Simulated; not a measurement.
**ZnSnN2 (wurtzite-type ZnSnN2, cations shuffled on the ordered cell's sites): levels of theory**

The task, for ZnSnN2 (wurtzite-type ZnSnN2, cations shuffled on the ordered cell's sites): compare levels of theory; the runs are relaxing cell and atoms and single point.

Method: DFT PBEsol, scalar-relativistic, plane waves, PAW, and further levels as typed in the inputs.

### 1 Starting point

The structure is triclinic, space group P1 (No. 1). Conventional cell: a = 5.481 Å, b = 6.737 Å, c = 11.709 Å, α = 90.00°, β = 90.00°, γ = 90.00°. Around Zn (site symmetry 1) lie 4 N at 2.05 to 2.07 Å. Zn (site symmetry 1) has 4 N at 2.06 to 2.08 Å as nearest neighbours. Only part of the 32 independent sites is listed.

Coordinates:

```cif
data_structure
_symmetry_space_group_name_H-M 'P1'
_symmetry_Int_Tables_number 1
_cell_length_a 5.4806
_cell_length_b 6.7375
_cell_length_c 11.7085
_cell_angle_alpha 90.000
_cell_angle_beta 90.000
_cell_angle_gamma 90.000
_cell_volume 432.34
loop_
_atom_site_label
_atom_site_type_symbol
_atom_site_symmetry_multiplicity
_atom_site_Wyckoff_symbol
_atom_site_fract_x
_atom_site_fract_y
_atom_site_fract_z
_atom_site_occupancy
Zn1 Zn 1 a 0.00119 0.12505 0.70847 1
Zn2 Zn 1 a 0.50119 0.62505 0.54153 1
Zn3 Zn 1 a 0.00073 0.62494 0.70580 1
Zn4 Zn 1 a 0.50073 0.12494 0.54420 1
Zn5 Zn 1 a 0.00119 0.12505 0.20847 1
Zn6 Zn 1 a 0.50119 0.62505 0.04153 1
Zn7 Zn 1 a 0.50073 0.37506 0.29420 1
Zn8 Zn 1 a 0.50073 0.12494 0.04420 1
Sn1 Sn 1 a 0.50119 0.87495 0.79153 1
Sn2 Sn 1 a 0.00119 0.37495 0.95847 1
Sn3 Sn 1 a 0.50073 0.37506 0.79420 1
Sn4 Sn 1 a 0.00073 0.87506 0.95580 1
Sn5 Sn 1 a 0.50119 0.87495 0.29153 1
Sn6 Sn 1 a 0.00119 0.37495 0.45847 1
Sn7 Sn 1 a 0.00073 0.62494 0.20580 1
Sn8 Sn 1 a 0.00073 0.87506 0.45580 1
N1 N 1 a 0.62165 0.62563 0.70880 1
N2 N 1 a 0.12165 0.37437 0.79120 1
N3 N 1 a 0.12165 0.12563 0.54120 1
N4 N 1 a 0.62165 0.87437 0.95880 1
N5 N 1 a 0.62644 0.12421 0.71014 1
N6 N 1 a 0.12644 0.87579 0.78986 1
N7 N 1 a 0.12644 0.62421 0.53986 1
N8 N 1 a 0.62644 0.37579 0.96014 1
N9 N 1 a 0.62165 0.62563 0.20880 1
N10 N 1 a 0.12165 0.37437 0.29120 1
N11 N 1 a 0.12165 0.12563 0.04120 1
N12 N 1 a 0.62165 0.87437 0.45880 1
N13 N 1 a 0.62644 0.12421 0.21014 1
N14 N 1 a 0.12644 0.87579 0.28986 1
N15 N 1 a 0.12644 0.62421 0.03986 1
N16 N 1 a 0.62644 0.37579 0.46014 1
```

### 2 Relaxing cell and atoms: ZnSnN2 (wurtzite-type ZnSnN2, cations shuffled on the ordered cell's sites), no spin

File input.yaml:

```yaml
crystal:
  lattice:
    - [11.7085462, 0.0, 0.0]
    - [0.0, 6.7374542, 0.0]
    - [0.0, 0.0, 5.48058331]
  atoms:
    - { symbol: Zn, position: [0.29153131, 0.87494525, 0.99881237] }
    - { symbol: Zn, position: [0.45846869, 0.37494525, 0.49881237] }
    - { symbol: Zn, position: [0.29420021, 0.37506264, 0.9992746] }
    - { symbol: Zn, position: [0.45579979, 0.87506264, 0.4992746] }
    - { symbol: Zn, position: [0.79153131, 0.87494525, 0.99881237] }
    - { symbol: Zn, position: [0.95846869, 0.37494525, 0.49881237] }
    - { symbol: Zn, position: [0.70579979, 0.62493736, 0.4992746] }
    - { symbol: Zn, position: [0.95579979, 0.87506264, 0.4992746] }
    - { symbol: Sn, position: [0.20846869, 0.12505475, 0.49881237] }
    - { symbol: Sn, position: [0.04153131, 0.62505475, 0.99881237] }
    - { symbol: Sn, position: [0.20579979, 0.62493736, 0.4992746] }
    - { symbol: Sn, position: [0.04420021, 0.12493736, 0.9992746] }
    - { symbol: Sn, position: [0.70846869, 0.12505475, 0.49881237] }
    - { symbol: Sn, position: [0.54153131, 0.62505475, 0.99881237] }
    - { symbol: Sn, position: [0.79420021, 0.37506264, 0.9992746] }
    - { symbol: Sn, position: [0.54420021, 0.12493736, 0.9992746] }
    - { symbol: "N", position: [0.291197975, 0.37436694, 0.37835473] }
    - { symbol: "N", position: [0.208802025, 0.62563306, 0.87835473] }
    - { symbol: "N", position: [0.458802025, 0.87436694, 0.87835473] }
    - { symbol: "N", position: [0.041197975, 0.12563306, 0.37835473] }
    - { symbol: "N", position: [0.28985791, 0.87578583, 0.37355931] }
    - { symbol: "N", position: [0.21014209, 0.12421417, 0.87355931] }
    - { symbol: "N", position: [0.46014209, 0.37578583, 0.87355931] }
    - { symbol: "N", position: [0.03985791, 0.62421417, 0.37355931] }
    - { symbol: "N", position: [0.791197975, 0.37436694, 0.37835473] }
    - { symbol: "N", position: [0.708802025, 0.62563306, 0.87835473] }
    - { symbol: "N", position: [0.958802025, 0.87436694, 0.87835473] }
    - { symbol: "N", position: [0.541197975, 0.12563306, 0.37835473] }
    - { symbol: "N", position: [0.78985791, 0.87578583, 0.37355931] }
    - { symbol: "N", position: [0.71014209, 0.12421417, 0.87355931] }
    - { symbol: "N", position: [0.96014209, 0.37578583, 0.87355931] }
    - { symbol: "N", position: [0.53985791, 0.62421417, 0.37355931] }
scf:
  occupations: { method: gaussian, width: 0.05 }
output:
  forces: true
  stress: true
  eigenvalues: true
  write_density: true
  write_potential: true
  elf: true
  volumetric_format: npy
kpoints:
  mp_grid: { grid: [2, 3, 4] }
hamiltonian:
  xc: pbesol
relax:
  f_tol: 0.003
  max_steps: 80
  cell: { stress_tol: 0.03 }
```

Command:

```bash
> dft run input.yaml --threads 8 --pin off --max-ram 32768MiB --backend cpu --events-out ev --progress --plain --runs-dir out
```

Output:

```text
Warning: RAYON_NUM_THREADS=8 ignored (pool sized by the plan → 8); use --threads N
Engine: dft, x86_64-unknown-linux-gnu
Pseudopotentials: kind: paw
Pseudopotential: Zn, paw, valence charge 12, recommended cutoff 420 eV (normal), Zn.paw
Pseudopotential: Sn, paw, valence charge 14, recommended cutoff 420 eV (normal), Sn.paw
Pseudopotential: N, paw, valence charge 5, recommended cutoff 420 eV (normal), N.paw
Functional definition: PBEsol
  exchange = pbesol_x
  correlation = pbesol_c
Crystal: 32 atoms, lattice volume = 432.340 Å³
Basis set: ecut = 420 eV, 8467 PW (Γ), exchange–correlation on 160×96×80 points (8 copies of the dense FFT grid, shifted against one another)
Bands: 176, of which v1, the nominal top of the filled ones, is band 144 counted from 1 (143 counted from 0)
Symmetry: 1 space group operations
Space group: P1 (ITA 1), of the structure as read, at distance tolerance 7.6e-5 Å
k-points: 14 of 24 (time reversal used)
Non-local potential: Zn, projectors of the file, l = 0: 2, l = 1: 2, l = 2: 3, l = 3: 1
Non-local potential: Sn, projectors of the file, l = 0: 2, l = 1: 2, l = 2: 2, l = 3: 2
Non-local potential: N, projectors of the file, l = 0: 2, l = 1: 2, l = 2: 1
PAW form: soft (Blöchl's): semilocal exchange-correlation on the pseudo side does not see the compensation charge
PAW frozen core: Zn, regenerated for the run's functional, and the local potential with it (the file was generated under x = pbe(κ = 0.804, μ = 0.2195149727645171), c = pbe(β = 0.06672455060314922))
PAW frozen core: Sn, regenerated for the run's functional, and the local potential with it (the file was generated under x = pbe(κ = 0.804, μ = 0.2195149727645171), c = pbe(β = 0.06672455060314922))
PAW frozen core: N, regenerated for the run's functional, and the local potential with it (the file was generated under x = pbe(κ = 0.804, μ = 0.2195149727645171), c = pbe(β = 0.06672455060314922))
PAW one-centre angular grid: Zn, 590 points (default); XC on 64 Gauss nodes
PAW one-centre angular grid: Sn, 590 points (default); XC on 64 Gauss nodes
PAW one-centre angular grid: N, 110 points (default); XC on 64 Gauss nodes
Initial density: superposition of atomic densities (neutral atoms: chi_scale 0, normalization atom), corrected by the library's trained network
Initial wavefunctions: pseudopotential atomic-orbital guess
Functional: x = pbesol(κ = 0.804, μ = 0.12345679012345678), c = pbesol(β = 0.046)
SCF iter   1: F=—  HF=-79901.412345 eV  |F-HF|=—  |Δ(HF+E_count)|=         —  Δρ=1.28e-2  dr2=7.52e-1  ethr=1.77e-3  ⟨swp⟩=6.0  Hψ=10440  notcnv=0  defer=123
preconditioner: auto → LDOS  [metal: Δε(μ)=0.031 eV  Ē_g=15.110 eV  σ=0.050 eV  W_gap=0.34  n_scr=128 (ndim 8)  ℏωp=30.3 eV  f_vac=0.010  D(μ)=1.82/eV (n_scr^D=2)  β→1.0]
SCF iter   2: F=—  HF=-79901.785821 eV  |F-HF|=—  |Δ(HF+E_count)|=   3.73e-1  Δρ=2.17e-2  dr2=2.06e0  ethr=2.61e-4  ⟨swp⟩=3.0  Hψ=4463  notcnv=0  defer=365  recentre
preconditioner: auto → Kerker (q_TF=auto, 2.550 Å⁻¹)  [metal: Δε(μ)=0.030 eV  Ē_g=15.164 eV  σ=0.050 eV  W_gap=0.33  n_scr=128 (ndim 8)  ℏωp=30.3 eV  f_vac=0.006  D(μ)=1.97/eV (n_scr^D=2)  β→0.5]
SCF iter   3: F=—  HF=-79901.216359 eV  |F-HF|=—  |Δ(HF+E_count)|=   5.69e-1  Δρ=1.32e-3  dr2=1.09e-2  ethr=2.61e-4  ⟨swp⟩=3.6  Hψ=3730  notcnv=0  defer=365
SCF iter   4: F=—  HF=-79901.215519 eV  |F-HF|=—  |Δ(HF+E_count)|=   8.39e-4  Δρ=6.58e-4  dr2=5.77e-3  ethr=3.79e-6  ⟨swp⟩=3.1  Hψ=5757  notcnv=0  defer=365
SCF iter   5: F=—  HF=-79901.214680 eV  |F-HF|=—  |Δ(HF+E_count)|=   8.39e-4  Δρ=3.08e-4  dr2=2.49e-3  ethr=2.00e-6  ⟨swp⟩=2.4  Hψ=3193  notcnv=0  defer=365
SCF iter   6: F=—  HF=-79901.214279 eV  |F-HF|=—  |Δ(HF+E_count)|=   4.01e-4  Δρ=1.95e-4  dr2=1.11e-3  ethr=8.63e-7  ⟨swp⟩=2.8  Hψ=3345  notcnv=0  defer=365
SCF iter   7: F=—  HF=-79901.214136 eV  |F-HF|=—  |Δ(HF+E_count)|=   1.43e-4  Δρ=1.13e-4  dr2=4.69e-4  ethr=3.86e-7  ⟨swp⟩=2.0  Hψ=3196  notcnv=0  defer=365
SCF iter   8: F=—  HF=-79901.214091 eV  |F-HF|=—  |Δ(HF+E_count)|=   4.53e-5  Δρ=1.02e-4  dr2=2.06e-4  ethr=1.63e-7  ⟨swp⟩=2.0  Hψ=3231  notcnv=0  defer=365
SCF iter   9: F=—  HF=-79901.214050 eV  |F-HF|=—  |Δ(HF+E_count)|=   4.11e-5  Δρ=6.81e-5  dr2=9.48e-5  ethr=7.16e-8  ⟨swp⟩=2.0  Hψ=3119  notcnv=0  defer=365
SCF iter  10: F=—  HF=-79901.213933 eV  |F-HF|=—  |Δ(HF+E_count)|=   1.16e-4  Δρ=4.31e-5  dr2=2.72e-5  ethr=3.29e-8  ⟨swp⟩=1.9  Hψ=2596  notcnv=0  defer=365
SCF iter  11: F=—  HF=-79901.213929 eV  |F-HF|=—  |Δ(HF+E_count)|=   4.42e-6  Δρ=2.39e-5  dr2=7.37e-6  ethr=9.44e-9  ⟨swp⟩=2.0  Hψ=3346  notcnv=0  defer=365
SCF iter  12: F=—  HF=-79901.213928 eV  |F-HF|=—  |Δ(HF+E_count)|=   8.59e-7  Δρ=1.27e-5  dr2=1.92e-6  ethr=2.56e-9  ⟨swp⟩=2.0  Hψ=3344  notcnv=0  defer=365
SCF iter  13: F=—  HF=-79901.213928 eV  |F-HF|=—  |Δ(HF+E_count)|=   1.17e-7  Δρ=1.05e-5  dr2=5.17e-7  ethr=6.66e-10  ⟨swp⟩=2.0  Hψ=3358  notcnv=0  defer=365
SCF iter  14: F=—  HF=-79901.213928 eV  |F-HF|=—  |Δ(HF+E_count)|=   1.44e-7  Δρ=5.49e-6  dr2=1.55e-7  ethr=1.79e-10  ⟨swp⟩=2.0  Hψ=3330  notcnv=0  defer=365
SCF iter  15: F=-79901.213928 eV  HF=-79901.213928 eV  |F-HF|=4.39e-8  |Δ(HF+E_count)|=   3.55e-8  Δρ=2.91e-6  dr2=4.89e-8  ethr=3.47e-11  ⟨swp⟩=16.9  Hψ=20828  notcnv=0
SCF 1 converged in 15 iterations: F = -79901.213928 eV  dr2 = 4.89e-8
relax step   1: F+E_penalty+E_count = -79901.21392766 eV  Δ(F+E_penalty+E_count) = +0.000e0 eV  max|allowed force component| = 1.660e0 eV/Å  Δτ_max = 0.0000 Å  P = -0.318 GPa  Ω = 432.340 Å³  (15 SCF iters, dr2 threshold 1.00e-7 eV, accepted)
[... from here on, the SCF cycles and remarks between the steps are left out, and one step in 2 is shown ...]
relax step   2: F+E_penalty+E_count = -79901.76201009 eV  Δ(F+E_penalty+E_count) = -5.481e-1 eV  max|allowed force component| = 2.970e-1 eV/Å  Δτ_max = 0.1150 Å  P = -0.774 GPa  Ω = 431.614 Å³  energy of the carried Pulay correction = +2.249e-3 eV  (12 SCF iters, dr2 threshold 3.20e-6 eV, accepted)
relax step   4: F+E_penalty+E_count = -79901.84994991 eV  Δ(F+E_penalty+E_count) = -8.511e-3 eV  max|allowed force component| = 2.747e-2 eV/Å  Δτ_max = 0.0181 Å  P = -0.017 GPa  Ω = 428.927 Å³  energy of the carried Pulay correction = +1.061e-2 eV  (6 SCF iters, dr2 threshold 9.69e-7 eV, accepted)
relax step   6: F+E_penalty+E_count = -79901.85052130 eV  Δ(F+E_penalty+E_count) = -6.656e-5 eV  max|allowed force component| = 2.234e-3 eV/Å  Δτ_max = 0.0017 Å  P = -0.002 GPa  Ω = 428.898 Å³  energy of the carried Pulay correction = +1.070e-2 eV  (6 SCF iters, dr2 threshold 1.83e-8 eV, accepted)
relax step   8: F+E_penalty+E_count = -79901.84078006 eV  Δ(F+E_penalty+E_count) = -2.843e-4 eV  max|allowed force component| = 7.791e-4 eV/Å  Δτ_max = 0.0003 Å  P = -0.001 GPa  Ω = 428.811 Å³  energy of the carried Pulay correction = +2.685e-4 eV  (6 SCF iters, dr2 threshold 5.92e-9 eV, accepted)
relax step   9: F+E_penalty+E_count = -79901.84038238 eV  Δ(F+E_penalty+E_count) = +3.977e-4 eV  max|allowed force component| = 7.735e-4 eV/Å  Δτ_max = 0.0000 Å  P = -0.001 GPa  Ω = 428.811 Å³  stress off target by 1.49e-3 GPa  SCF on the basis re-selected at this cell (its energy is not comparable with the rows above)  (9 SCF iters)
[... 1 line left out ...]
SCF converged after 9 iterations
Free energy (F): -79901.840382 eV
Harris-Foulkes:  -79901.840382 eV  (|F-HF|=1.46e-11)
Internal energy: -79901.838397 eV  (E = F + TS)
E sigma→0 (E₀):  -79901.839390 eV
Entropy (-TS):   -0.001985 eV (-0.062 meV/atom)
Fermi energy:    10.073935 eV
--- Per-component energies (eV) ---
  E_band       = -18.856578
  E_kinetic    = 4622.382400
  E_local      = -22560.747232  (includes V_loc(G=0)·N_el)
  E_nonlocal   = 5437.857090
  E_hartree    = 10637.047816
  E_xc         = -5054.604306
  E_vxc        = -2393.935535  (∫ρ·V_xc dr)
  E_paw        = -48861.855641  (= ΣΔE_a)
  E_vpaw       = -6398.507608  (= ΣTr[D̂ρ^β])
  E_aug_tail   = -0.001321  (compensation charges beyond the density's cutoff)
  E_ewald      = -24131.024342
  E_core_change = 9.107139  (= ΣΔE_core)
  E_smearing   = -0.001985  (= −TS)
  E_closure    = -0.000000  (closes the sum)
  Σ components = -79901.840382   (vs F -79901.840382, Δ=0.00e0)
--- Forces (eV/Å), atoms counted from 1 ---
  atom   1  Zn     0.00014862    -0.00000836    -0.00011550
  atom   2  Zn     0.00035719     0.00009608     0.00002654
  atom   3  Zn     0.00005458    -0.00005617    -0.00002298
  atom   4  Zn     0.00015394    -0.00008843    -0.00010996
  atom   5  Zn     0.00007354    -0.00001911     0.00014036
  atom   6  Zn     0.00000113     0.00001991     0.00005017
  atom   7  Zn     0.00020503    -0.00021949     0.00033975
  atom   8  Zn    -0.00000620    -0.00021487     0.00025916
  atom   9  Sn     0.00032346    -0.00005098     0.00003839
  atom  10  Sn    -0.00001279     0.00004282    -0.00013071
  atom  11  Sn     0.00025278     0.00000209    -0.00001807
  atom  12  Sn     0.00003861     0.00001999    -0.00036600
  atom  13  Sn    -0.00045691     0.00037530    -0.00011260
  atom  14  Sn     0.00000407    -0.00018187    -0.00021391
  atom  15  Sn    -0.00046187    -0.00018940    -0.00011115
  atom  16  Sn    -0.00003387     0.00023828    -0.00006641
  atom  17  N     -0.00040967    -0.00003985    -0.00040287
  atom  18  N      0.00002516    -0.00001223     0.00032064
  atom  19  N     -0.00034753     0.00014003     0.00022945
  atom  20  N     -0.00049120     0.00020923     0.00001877
  atom  21  N     -0.00044989     0.00005323    -0.00015587
  atom  22  N      0.00005513     0.00003240     0.00033113
  atom  23  N      0.00025478    -0.00010898     0.00008027
  atom  24  N     -0.00019908    -0.00015403     0.00016509
  atom  25  N     -0.00009906    -0.00013112     0.00027004
  atom  26  N      0.00009381     0.00022845    -0.00010022
  atom  27  N      0.00021500     0.00001375    -0.00005954
  atom  28  N     -0.00042959     0.00022153     0.00015389
  atom  29  N     -0.00012536     0.00025120    -0.00049583
  atom  30  N      0.00046553    -0.00022868     0.00042539
  atom  31  N      0.00077346    -0.00016352    -0.00004607
  atom  32  N      0.00002690    -0.00007723    -0.00032180
  max |Σ_I F_I| component: 4.60e-7 eV/Å
--- Stress (GPa, compression-positive) ---
       -0.000903      -0.000433       0.000485
       -0.000433      -0.000992      -0.000203
        0.000485      -0.000203      -0.000944
  P = ⅓ Tr σ = -0.0009 GPa (-0.009 kbar)
--- Band table (eV; the first three rows and the last of 14) ---
[... 4 lines left out ...]
--- Relaxed structure (7 steps of the walk, 7 accepted, 2 SCFs on fresh bases) ---
  F+E_penalty+E_count = -79901.84038238 eV   max|allowed force component| = 7.735e-4 eV/Å   (the final SCF, on the basis selected at the relaxed cell)
  cell:  # Å, volume = 428.8115 Å³
    - [11.632616264692812, -0.005225693253215111, 0.004348475340130613]
    - [-0.003007023105634226, 6.7384806711996355, -0.0013239630574974873]
    - [0.002035451794439382, -0.0010769779831642193, 5.4705022018599125]
  atoms:
    - { symbol: Zn, position: [0.29274464877360584, 0.8752914880264844, 0.9986879684983625] }
    - { symbol: Zn, position: [0.4629684420424766, 0.3817068961947543, 0.4976885871212929] }
    - { symbol: Zn, position: [0.2929417371921258, 0.37588757826576846, 1.0001468626328194] }
    - { symbol: Zn, position: [0.46166897785356087, 0.8679801955203673, 0.4952348157991536] }
    - { symbol: Zn, position: [0.7910654138936702, 0.8693689191636994, 1.0085541774975577] }
    - { symbol: Zn, position: [0.9579562778823693, 0.3757675407353756, 0.4915552519889692] }
    - { symbol: Zn, position: [0.7061201504230715, 0.6302405179476114, 0.4952214113953755] }
    - { symbol: Zn, position: [0.9534472055689565, 0.8720535333310493, 0.49755621055277555] }
    - { symbol: Sn, position: [0.2124121911557568, 0.12524765740620356, 0.49962999711619505] }
    - { symbol: Sn, position: [0.04294875452550719, 0.6311867842337283, 1.0022652614574092] }
    - { symbol: Sn, position: [0.2131082228494211, 0.624597844433056, 0.498082681438637] }
    - { symbol: Sn, position: [0.041931799059049944, 0.12025251985638301, 1.0043880226998831] }
    - { symbol: Sn, position: [0.7107612638410926, 0.11342394256783005, 0.4898223442512414] }
    - { symbol: Sn, position: [0.5387059409414275, 0.6273178019824689, 1.0084642311125425] }
    - { symbol: Sn, position: [0.7872821523705277, 0.3838281837333813, 1.0033370019787495] }
    - { symbol: Sn, position: [0.533235732967471, 0.12560557565790592, 1.0014986964609747] }
    - { symbol: N, position: [0.29618755663918744, 0.37442223935963675, 0.37187960766713096] }
    - { symbol: N, position: [0.21011781760270345, 0.6245694059396548, 0.8783410944411961] }
    - { symbol: N, position: [0.4553288062268329, 0.8748805072205785, 0.8677556328182877] }
    - { symbol: N, position: [0.04172154354193585, 0.12448958042168519, 0.38274363767921] }
    - { symbol: N, position: [0.29520652197262975, 0.8756558461706405, 0.3706856797359522] }
    - { symbol: N, position: [0.20950203711715712, 0.12640347908271446, 0.8798742590744606] }
    - { symbol: N, position: [0.45518177828125284, 0.37729721791438114, 0.8696373419942198] }
    - { symbol: N, position: [0.042303187629751646, 0.6243194848100563, 0.38080745530262977] }
    - { symbol: N, position: [0.79280874530264, 0.37487638967186776, 0.381125906178627] }
    - { symbol: N, position: [0.707027457667202, 0.6305119706883285, 0.8695812051184276] }
    - { symbol: N, position: [0.9550674588632225, 0.8753839100920973, 0.8719564180436892] }
    - { symbol: N, position: [0.5400165269877851, 0.1250632494501334, 0.38003871792783445] }
    - { symbol: N, position: [0.7942676469829312, 0.8673007586363921, 0.372957399922604] }
    - { symbol: N, position: [0.7070387396533651, 0.12420807895668029, 0.876661153395293] }
    - { symbol: N, position: [0.9568376783223158, 0.37580038254833237, 0.8724524696832918] }
    - { symbol: N, position: [0.5420875858689956, 0.6250605199807542, 0.3813765790152065] }
```

Wall time 3.4 min (8 threads of Intel Xeon Platinum 8375C at 2.90GHz (Ice Lake), shared host); peak memory 3.4 GiB.

Step by step:

```
step  energy from step 1 (eV/cell)  largest force component (eV/Å)  pressure (GPa)  volume (Å³)
   1                        0.0000                          1.6605           -0.32       432.34
   2                       -0.5481                          0.2970           -0.77       431.61
   3                       -0.6275                          0.1245           -0.06       429.02
   4                       -0.6360                          0.0275           -0.02       428.93
   5                       -0.6365                          0.0171            0.00       428.89
   6                       -0.6366                          0.0022            0.00       428.90
   7                       -0.6266                          0.0021           -0.03       428.90
   8                       -0.6269                          0.0008            0.00       428.81
   9                       -0.6265                          0.0008            0.00       428.81
```

Step 1 is the start. Steps 7, 9 each repeat the geometry before them on a plane-wave basis chosen anew, so the energy can jump there without any move.

|  | before | after | change |
| --- | --- | --- | --- |
| a (Å) | 11.709 | 11.633 | -0.6 % |
| b (Å) | 6.737 | 6.738 | 0.0 % |
| c (Å) | 5.481 | 5.471 | -0.2 % |
| α (°) | 90.00 | 90.02 | 0.0 % |
| β (°) | 90.00 | 89.96 | 0.0 % |
| γ (°) | 90.00 | 90.05 | +0.1 % |
| volume (Å³/atom) | 13.51 | 13.40 | -0.8 % |
| shortest distance (Å) | 2.048 | 1.974 | -3.6 % |
| space group (0.01 Å) | P1 | P1 | same |

Density in a lattice plane of the grid's cell (edges 11.63 and 5.47 Å, at 0.374 of the third edge), which holds Zn and Sn and N.

Values in e/Å³, 6 rows by 12 columns:
```
1.77 0.07 0.06 0.27 0.31 2.22 1.77 0.08 0.08 0.44 0.39 2.04
0.34 0.04 0.05 0.07 0.07 0.37 0.40 0.05 0.04 0.07 0.08 0.35
4.19 0.08 0.10 0.59 0.70 3.67 8.04 0.10 0.07 0.69 0.73 4.94
0.32 0.07 0.08 1.66 2.26 0.29 0.32 0.07 0.08 1.72 1.91 0.35
0.08 0.05 0.05 0.38 0.41 0.08 0.08 0.05 0.07 0.62 0.53 0.09
0.61 0.10 0.08 4.62 6.21 0.67 0.59 0.10 0.13 6.72 4.42 0.72
```
Columns run along the first of these edges and rows up along the second, over one cell in 12 and 6 even steps from the bottom left corner. Atoms in the plane (fractional): Zn at (0.46, 0.50), Zn at (0.29, 0.00), Zn at (0.96, 0.49), Sn at (0.79, 0.00), N at (0.30, 0.37), N at (0.46, 0.87), N at (0.79, 0.38), N at (0.96, 0.87).

ELF in the same plane.

Ten even steps from '0' (0.00) to '9' (0.81):
```
961011101592861012212692
960001121798961001222698
520000000256520000000256
120001232110121001232110
021014899200021015999200
111016929610111017929510
110016989712110016989622
000002565200000003455300
210012101123211013212223
841012000299841023000399
```
Columns run along the first of these edges and rows up along the second, over one cell in 24 and 10 even steps from the bottom left corner. Atoms in the plane (fractional): Zn at (0.46, 0.50), Zn at (0.29, 0.00), Zn at (0.96, 0.49), Sn at (0.79, 0.00), N at (0.30, 0.37), N at (0.46, 0.87), N at (0.79, 0.38), N at (0.96, 0.87).

Both are smooth fields of the valence electrons: close to the nuclei they are not physical.

Maxima of ELF outside the ion cores: 0.87 on the N–Zn line, 0.7 Å from N; 0.87 in the shell around N, 0.6 Å from N.

(Continued in part 2 of 2.)
